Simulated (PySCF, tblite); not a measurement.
**C₆H₁₃ClGeO: geometry, infrared bands and NMR shifts**

Wanted: the infrared bands and NMR shifts of C₆H₁₃ClGeO (`[CH3][GeH2][C@@H]1CC[C@@H](Cl)CO1`), by calculation.

Computed with tblite 0.8.0 and PySCF 2.14.0, with density-fitted response routines of our own, on a single molecule in the gas phase. Atoms count from 0, in the outputs and in this text.

### 1 Starting geometry

22 atoms, charge 0, multiplicity 1; geometry from: force field or distance geometry start.

Bonds of the start (Å): C0–Ge1 1.93, Ge1–C2 1.91, C2–C3 1.54, C3–C4 1.53, C4–C5 1.52, C5–Cl6 1.76, C5–C7 1.53, C7–O8 1.40, O8–C2 1.38, C0–H9 1.11, C0–H10 1.10, C0–H11 1.10, Ge1–H12 1.54, Ge1–H13 1.56, C2–H14 1.11, C3–H15 1.10, C3–H16 1.09, C4–H17 1.12, C4–H18 1.10, C5–H19 1.12, C7–H20 1.12, C7–H21 1.11.

### 2 Optimising the geometry with GFN2-xTB

Job settings and geometry (Å):

```
{"job": {"kind": "relax", "xc": "GFN2-xTB", "basis": "xTB"}, "charge": 0, "multiplicity": 1}
C      3.193700     0.708000    -0.188000
Ge     2.084100    -0.867400    -0.025400
C      0.247000    -0.489400     0.350300
C     -0.505900    -0.500300    -0.992900
C     -1.974100    -0.621000    -0.575100
C     -2.284200     0.725200     0.065400
Cl    -3.980500     0.879000     0.514000
C     -1.336400     0.851900     1.255900
O      0.009000     0.762500     0.886500
H      2.598100     1.602200     0.088700
H      4.117900     0.604200     0.393200
H      3.471300     0.787000    -1.253400
H      2.132400    -1.638900    -1.359900
H      2.678000    -1.808300     1.064700
H     -0.163600    -1.274100     1.013900
H     -0.363400     0.514800    -1.403700
H     -0.178400    -1.311000    -1.642800
H     -2.004600    -1.419100     0.205600
H     -2.620300    -0.832500    -1.434600
H     -1.955600     1.491300    -0.677200
H     -1.635000     0.038400     1.957900
H     -1.540000     1.817000     1.756000
```

Run with:

```bash
$ OMP_NUM_THREADS=1 python probes_run.py task.json out
```

This one command runs all jobs of the session in turn.

Standard output:

```text
step      E/eV     max force
  0    -816.11613    1.926
  1    -816.30522    1.022
  2    -816.40546    0.597
  3    -816.45183    0.484
  4    -816.51008    0.591
  5    -816.54859    0.459
  6    -816.57962    0.390
  7    -816.60402    0.391
  8    -816.62857    0.384
  9    -816.65475    0.411
 10    -816.68265    0.376
 11    -816.70851    0.320
 12    -816.72775    0.243
 13    -816.74018    0.257
 14    -816.75042    0.256
 15    -816.76160    0.263
 16    -816.77352    0.270
 17    -816.78488    0.232
 18    -816.79489    0.225
 19    -816.80349    0.242
 20    -816.81090    0.186
 21    -816.81652    0.143
 22    -816.82035    0.148
 23    -816.82360    0.153
 24    -816.82685    0.148
 25    -816.82955    0.128
 26    -816.83137    0.088
 27    -816.83270    0.088
 28    -816.83414    0.096
 29    -816.83597    0.127
 30    -816.83810    0.126
 31    -816.84040    0.099
 32    -816.84297    0.117
 33    -816.84592    0.156
 34    -816.84906    0.132
 35    -816.85194    0.131
 36    -816.85445    0.138
 37    -816.85680    0.122
 38    -816.85900    0.113
 39    -816.86081    0.077
 40    -816.86227    0.095
 41    -816.86366    0.116
 42    -816.86526    0.118
 43    -816.86705    0.098
 44    -816.86876    0.103
 45    -816.87033    0.117
 46    -816.87213    0.125
 47    -816.87437    0.137
 48    -816.87669    0.095
 49    -816.87877    0.115
 50    -816.88070    0.119
 51    -816.88268    0.119
 52    -816.88469    0.100
 53    -816.88639    0.079
 54    -816.88762    0.073
 55    -816.88869    0.096
 56    -816.88989    0.106
 57    -816.89100    0.062
 58    -816.89177    0.061
 59    -816.89236    0.054
 60    -816.89299    0.063
 61    -816.89387    0.048
 62    -816.89455    0.059
 63    -816.89531    0.052
 64    -816.89606    0.059
 65    -816.89687    0.059
 66    -816.89761    0.061
 67    -816.89832    0.057
 68    -816.89914    0.084
 69    -816.90014    0.085
 70    -816.90120    0.076
 71    -816.90201    0.070
 72    -816.90273    0.072
 73    -816.90357    0.102
 74    -816.90518    0.118
 75    -816.90698    0.092
 76    -816.90859    0.081
 77    -816.90958    0.093
 78    -816.91050    0.079
 79    -816.91139    0.069
 80    -816.91282    0.052
 81    -816.91335    0.050
 82    -816.91398    0.040
 83    -816.91438    0.038
 84    -816.91475    0.038
 85    -816.91504    0.034
 86    -816.91529    0.033
 87    -816.91553    0.034
 88    -816.91578    0.036
 89    -816.91607    0.036
 90    -816.91635    0.032
 91    -816.91652    0.025
 92    -816.91665    0.024
 93    -816.91683    0.027
 94    -816.91710    0.033
 95    -816.91745    0.039
 96    -816.91777    0.035
 97    -816.91799    0.031
 98    -816.91817    0.030
 99    -816.91839    0.033
100    -816.91869    0.044
101    -816.91906    0.043
102    -816.91945    0.042
103    -816.91987    0.047
104    -816.92030    0.042
105    -816.92067    0.043
106    -816.92089    0.033
107    -816.92105    0.027
108    -816.92119    0.024
109    -816.92140    0.028
110    -816.92158    0.028
111    -816.92171    0.027
112    -816.92179    0.021
113    -816.92188    0.026
114    -816.92200    0.033
115    -816.92212    0.033
116    -816.92224    0.027
117    -816.92234    0.023
118    -816.92243    0.026
119    -816.92251    0.024
120    -816.92258    0.016
121    -816.92265    0.017
122    -816.92271    0.019
123    -816.92279    0.026
124    -816.92288    0.024
125    -816.92296    0.019
126    -816.92303    0.020
127    -816.92309    0.023
128    -816.92315    0.025
129    -816.92323    0.021
130    -816.92332    0.019
131    -816.92342    0.021
132    -816.92351    0.022
133    -816.92358    0.021
134    -816.92364    0.015
135    -816.92370    0.013
136    -816.92376    0.013
137    -816.92381    0.014
138    -816.92385    0.017
139    -816.92390    0.020
140    -816.92394    0.021
141    -816.92399    0.018
142    -816.92403    0.015
143    -816.92407    0.014
144    -816.92410    0.015
145    -816.92414    0.017
146    -816.92418    0.013
147    -816.92423    0.014
148    -816.92427    0.013
149    -816.92431    0.018
150    -816.92434    0.017
151    -816.92439    0.015
152    -816.92444    0.018
153    -816.92451    0.022
154    -816.92460    0.033
155    -816.92468    0.034
156    -816.92477    0.026
157    -816.92488    0.025
158    -816.92502    0.031
159    -816.92523    0.036
160    -816.92549    0.044
161    -816.92577    0.042
162    -816.92608    0.045
163    -816.92642    0.043
164    -816.92634    0.111
165    -816.92693    0.040
166    -816.92709    0.032
167    -816.92732    0.040
168    -816.92743    0.034
169    -816.92755    0.019
170    -816.92768    0.011
171    -816.92771    0.012
172    -816.92774    0.011
173    -816.92777    0.012
174    -816.92779    0.008
```

Along the way: (not every step is listed)

```csv
step,energy from step 0 (eV),largest force (eV/Å)
0,0.0000,1.9258
1,-0.1891,1.0216
2,-0.2893,0.5971
3,-0.3357,0.4844
4,-0.3940,0.5907
5,-0.4325,0.4595
6,-0.4635,0.3897
7,-0.4879,0.3908
8,-0.5124,0.3840
24,-0.7107,0.1480
40,-0.7461,0.0945
56,-0.7738,0.1057
72,-0.7866,0.0716
88,-0.7997,0.0356
104,-0.8042,0.0415
120,-0.8065,0.0159
136,-0.8076,0.0128
152,-0.8083,0.0176
168,-0.8113,0.0342
169,-0.8114,0.0193
170,-0.8116,0.0114
171,-0.8116,0.0120
172,-0.8116,0.0112
173,-0.8116,0.0124
174,-0.8117,0.0084
```

Close pairs (by a distance rule), those that changed most:

| bond | before (Å) | after (Å) | change (Å) |
| --- | --- | --- | --- |
| Ge1–C2 | 1.913 | 1.993 | +0.080 |
| Ge1–H13 | 1.558 | 1.501 | -0.057 |
| C2–O8 | 1.383 | 1.420 | +0.037 |
| Ge1–H12 | 1.542 | 1.510 | -0.032 |
| C0–Ge1 | 1.934 | 1.964 | +0.030 |
| C4–H17 | 1.117 | 1.093 | -0.024 |
| C5–Cl6 | 1.761 | 1.785 | +0.024 |
| C0–H9 | 1.109 | 1.086 | -0.023 |

The end geometry stands in the next job.

### 3 Harmonic vibrations with GFN2-xTB

Job settings and geometry (Å):

```
{"job": {"kind": "ir", "xc": "GFN2-xTB", "basis": "xTB"}, "charge": 0, "multiplicity": 1}
C      2.905410     0.811147    -0.490574
Ge     2.213226    -0.879697     0.230037
C      0.224460    -0.799425     0.333307
C     -0.479428    -0.635275    -1.006408
C     -1.964727    -0.345300    -0.782255
C     -2.079176     0.862746     0.136724
Cl    -3.789241     1.192675     0.527289
C     -1.307247     0.606482     1.430994
O      0.043889     0.347233     1.151174
H      2.492426     1.641316     0.075419
H      3.988709     0.850079    -0.420315
H      2.628278     0.931361    -1.534881
H      2.646959    -2.052574    -0.616907
H      2.736870    -1.129857     1.614187
H     -0.197045    -1.676138     0.847623
H     -0.027439     0.198307    -1.549075
H     -0.351582    -1.543701    -1.597552
H     -2.443631    -1.205581    -0.307212
H     -2.471297    -0.151706    -1.729543
H     -1.691199     1.758942    -0.355685
H     -1.759479    -0.245938     1.961804
H     -1.329145     1.484289     2.081002
```

Standard output:

```text
mode    cm-1     km/mol
  1      38.7      0.90
  2      55.0      0.56
  3     106.8      0.49
  4     123.3      0.14
  5     138.0      0.05
  6     203.1      6.57
  7     230.2      0.94
  8     245.6      3.13
  9     263.3      6.20
 10     373.2     11.47
 11     403.2     43.56
 12     434.3      1.14
 13     455.6      1.45
 14     486.9      8.54
 15     594.1     35.45
 16     596.7     22.16
 17     636.5    112.80
 18     716.4     79.25
 19     792.6     50.28
 20     800.5    245.42
 21     823.2     76.87
 22     838.0    121.64
 23     870.3      6.84
 24     901.0     10.19
 25     930.0     17.31
 26     989.1     11.54
 27    1006.2      5.96
 28    1052.2     15.50
 29    1075.7     32.58
 30    1099.2     39.63
 31    1120.0      1.37
 32    1155.5      8.60
 33    1188.4      3.41
 34    1198.8     16.36
 35    1216.8      8.00
 36    1257.1      5.73
 37    1280.4      0.57
 38    1300.5      5.37
 39    1318.0      6.91
 40    1325.7      7.60
 41    1329.6      0.86
 42    1346.8      4.88
 43    1451.9      0.77
 44    1456.6      0.46
 45    1463.4      0.83
 46    1468.1      1.60
 47    1487.5      1.25
 48    1930.1    351.96
 49    2018.0    463.93
 50    2831.2     63.14
 51    2865.7     40.62
 52    2940.1      7.56
 53    2962.8      7.82
 54    2974.3     58.02
 55    2978.2     17.99
 56    2979.9     43.39
 57    2985.0     31.64
 58    3012.5     23.72
 59    3023.7     13.55
 60    3026.3     22.78
```

The strongest bands and the atoms that carry them (share of the mass-weighted mode):

```
cm⁻¹  km/mol                                  atoms
 636   112.8                     H13 35 %, H12 28 %
 716    79.2                      C2 34 %, H14 11 %
 800   245.4  H10 31 %, C0 12 %, H12 12 %, H13 11 %
 823    76.9   H9 30 %, H11 30 %, C0 17 %, H12 11 %
 838   121.6                     H13 44 %, H12 41 %
1930   352.0                     H12 84 %, H13 15 %
2018   463.9                     H13 84 %, H12 15 %
2831    63.1                               H14 93 %
```

### 4 Shielding tensors: PBE0/pcSseg-1

Settings changed since step 3:

```diff
@@ -1,2 +1,2 @@
-{"job": {"kind": "ir", "xc": "GFN2-xTB", "basis": "xTB"}, "charge": 0, "multiplicity": 1}
+{"job": {"kind": "nmr", "xc": "PBE0", "basis": "pcSseg-1"}, "charge": 0, "multiplicity": 1}
 C      2.905410     0.811147    -0.490574
```

Method: GIAO PBE0/pcSseg-1 NMR shielding, non-relativistic, gas phase.

Standard output:

```text
coarse grid: 82128 points
cycle   1  E = -2847.7168102337  dE =  3.424e-01  |g| = 1.027e+00  |ddm| = 4.251e+00
cycle   2  E = -2847.6327254977  dE =  8.408e-02  |g| = 1.191e+00  |ddm| = 1.502e+00
cycle   3  E = -2847.8255810924  dE = -1.929e-01  |g| = 1.938e-01  |ddm| = 1.059e+00
cycle   4  E = -2847.8317228842  dE = -6.142e-03  |g| = 6.847e-02  |ddm| = 1.949e-01
cycle   5  E = -2847.8323611157  dE = -6.382e-04  |g| = 9.906e-03  |ddm| = 5.766e-02
cycle   6  E = -2847.8323807164  dE = -1.960e-05  |g| = 2.414e-03  |ddm| = 1.151e-02
cycle   7  E = -2847.8323818513  dE = -1.135e-06  |g| = 6.841e-04  |ddm| = 2.844e-03
final grid: 173080 points
cycle   8  E = -2847.8324350671  dE = -1.077e-07  |g| = 7.922e-04  |ddm| = 3.164e-03
cycle   9  E = -2847.8324349685  dE =  9.858e-08  |g| = 1.021e-03  |ddm| = 1.693e-03
cycle  10  E = -2847.8324352190  dE = -2.505e-07  |g| = 6.591e-05  |ddm| = 9.490e-04
cycle  11  E = -2847.8324352199  dE = -8.663e-10  |g| = 1.537e-05  |ddm| = 6.936e-05
converged SCF energy = -2847.8324352199

GIAO shielding tensors (ppm)
atom      isotropic    diamagn.    paramagn.     s11        s22        s33       span
  0 C      197.934     250.383     -52.449    194.804    195.562    203.437      8.632
  1 Ge    1478.054    2753.733   -1275.679   1382.973   1487.341   1563.848    180.876
  2 C      112.886     249.738    -136.852     89.058     99.397    150.204     61.147
  3 C      153.480     249.215     -95.735    142.853    154.379    163.208     20.355
  4 C      146.873     248.061    -101.188    135.563    145.192    159.864     24.301
  5 C      126.781     245.483    -118.702     98.944    119.326    162.073     63.129
  6 Cl     807.197    1144.703    -337.506    628.214    716.864   1076.513    448.300
  7 C      108.180     241.736    -133.556     79.065     93.455    152.021     72.956
  8 O      269.411     401.005    -131.594    244.924    277.330    285.978     41.054
  9 H       31.188      31.498      -0.310     25.042     30.060     38.462     13.420
 10 H       31.556      27.051       4.506     25.801     27.720     41.148     15.346
 11 H       31.466      30.773       0.692     25.980     29.336     39.081     13.101
 12 H       27.828      29.093      -1.265     21.244     22.619     39.621     18.377
 13 H       27.811      29.176      -1.365     20.940     22.804     39.690     18.750
 14 H       28.330      32.952      -4.622     25.917     27.824     31.249      5.332
 15 H       30.015      33.415      -3.400     24.591     31.142     34.313      9.722
 16 H       30.134      31.720      -1.586     24.266     29.763     36.374     12.109
 17 H       30.205      30.926      -0.721     26.434     29.940     34.241      7.807
 18 H       29.402      29.870      -0.469     24.303     28.757     35.146     10.843
 19 H       28.050      29.961      -1.911     22.488     29.961     31.700      9.212
 20 H       28.493      29.685      -1.192     23.412     29.529     32.537      9.125
 21 H       27.500      29.000      -1.500     22.256     28.404     31.839      9.584
```

It took 65 s on 1 thread of Arm Neoverse V2, shared host; peak memory 1.1 GiB.

Shifts follow as δ = σ(reference) − σ, with reference shieldings (ppm) from runs at the same level and on the same kind of geometry: 1H TMS 31.72, 13C TMS 186.9, 17O H2O 336.1, 73Ge GeMe4 1331, 35Cl HCl 950. The references are single molecules in the gas phase, so shifts against H2O, NH3, PH3, H3PO4 or CFCl3 are not on the usual liquid scales and can be off by tens of ppm. Atoms listed in one row are averaged.

| atoms | environment | σ (ppm) | δ (ppm) |
| --- | --- | --- | --- |
| C7 | sp3 CH2 bonded to O | 108.2 | 78.7 |
| C2 | sp3 CH bonded to Ge and O | 112.9 | 74.0 |
| C5 | sp3 CH bonded to Cl | 126.8 | 60.1 |
| C4 | sp3 CH2 in a ring | 146.9 | 40.1 |
| C3 | sp3 CH2 in a ring | 153.5 | 33.4 |
| C0 | methyl carbon bonded to Ge | 197.9 | -11.0 |
| H21 | hydrogen on an sp3 CH2 bonded to O | 27.50 | 4.22 |
| H13 | hydrogen on a germanium bonded to 2 C | 27.81 | 3.91 |
| H12 | hydrogen on a germanium bonded to 2 C | 27.83 | 3.89 |
| H19 | hydrogen on an sp3 CH bonded to Cl | 28.05 | 3.67 |
| H14 | hydrogen on an sp3 CH bonded to Ge and O | 28.33 | 3.39 |
| H20 | hydrogen on an sp3 CH2 bonded to O | 28.49 | 3.22 |
| H18 | hydrogen on an sp3 CH2 in a ring | 29.40 | 2.32 |
| H15 | hydrogen on an sp3 CH2 in a ring | 30.02 | 1.70 |
| H16 | hydrogen on an sp3 CH2 in a ring | 30.13 | 1.58 |
| H17 | hydrogen on an sp3 CH2 in a ring | 30.20 | 1.51 |
| H9, H10, H11 | hydrogen on a methyl carbon bonded to Ge | 31.40 | 0.31 |
| Ge1 | germanium bonded to 2 C, 2 H | 1478 | -147 |
| Cl6 | chlorine bonded to C | 807 | 143 |
| O8 | ether oxygen | 269.4 | 66.7 |

The run also stored atomic charges by several schemes (e):

```
atoms  Mulliken    IAO  Hirshfeld  ESP fit
   C0     -0.55  -0.68      -0.20    -0.46
  Ge1      0.48   0.65       0.33     0.39
   C2     -0.26  -0.14      -0.04    -0.10
   C3     -0.16  -0.27      -0.08     0.03
   C4     -0.14  -0.26      -0.08    -0.21
   C5     -0.32  -0.10       0.00    -0.13
  Cl6     -0.12  -0.12      -0.07    -0.16
   C7      0.17  -0.06      -0.01    -0.16
   O8     -0.52  -0.40      -0.13    -0.23
```

Mayer bond orders: C0–Ge1 1.01, Ge1–C2 0.83, C2–C3 0.98, C3–C4 1.03, C4–C5 0.98, C5–Cl6 1.01, C5–C7 0.96, C7–O8 0.93, O8–C2 0.86.

Ring of atoms C2, C3, C4, C5, C7, O8: NICS(0) -2.9, NICS(1) -2.4, NICS(1)zz 2.9 ppm (means of both faces).

### 5 What came out

| quantity | value |
| --- | --- |
| strongest single infrared mode (GFN2-xTB) | 2018 cm⁻¹, 464 km/mol |
| zero-point energy (GFN2-xTB) | 108.9 kcal/mol |
| 13C shifts against TMS (PBE0/pcSseg-1) | 78.7, 74.0, 60.1, 40.1, 33.4, -11.0 ppm |
| 1H shifts against TMS (PBE0/pcSseg-1, means over atoms taken as alike) | 4.22, 3.91, 3.89, 3.67, 3.39, 3.22, 2.32, 1.70, 1.58, 1.51, 0.31 ppm |
| 73Ge shifts against GeMe4 (PBE0/pcSseg-1) | -147 ppm |
| 35Cl shifts against HCl (PBE0/pcSseg-1) | 143 ppm |
| 17O shifts against H2O (PBE0/pcSseg-1) | 66.7 ppm |

**Reading.** The optimisation took 174 steps and gained 0.812 eV; among the close pairs (by a distance rule), Ge1–C2 changed most, from 1.913 to 1.993 Å. No mode is imaginary among the 60: a minimum at this level. The strongest single mode, at 2018 cm⁻¹, moves mainly H13. GFN2-xTB is a fitted tight-binding method: band positions and strengths are rough. Its intensities can rank the bands wrongly. The most deshielded carbon is C7 (sp3 CH2 bonded to O), at 78.7 ppm: deshielded by the electronegative neighbour. At PBE0/pcSseg-1: The largest span, 448 ppm, is at Cl6, where the paramagnetic term is -338 ppm. Spin-orbit coupling is left out, which matters for shieldings and couplings at and beside the heavy atoms.
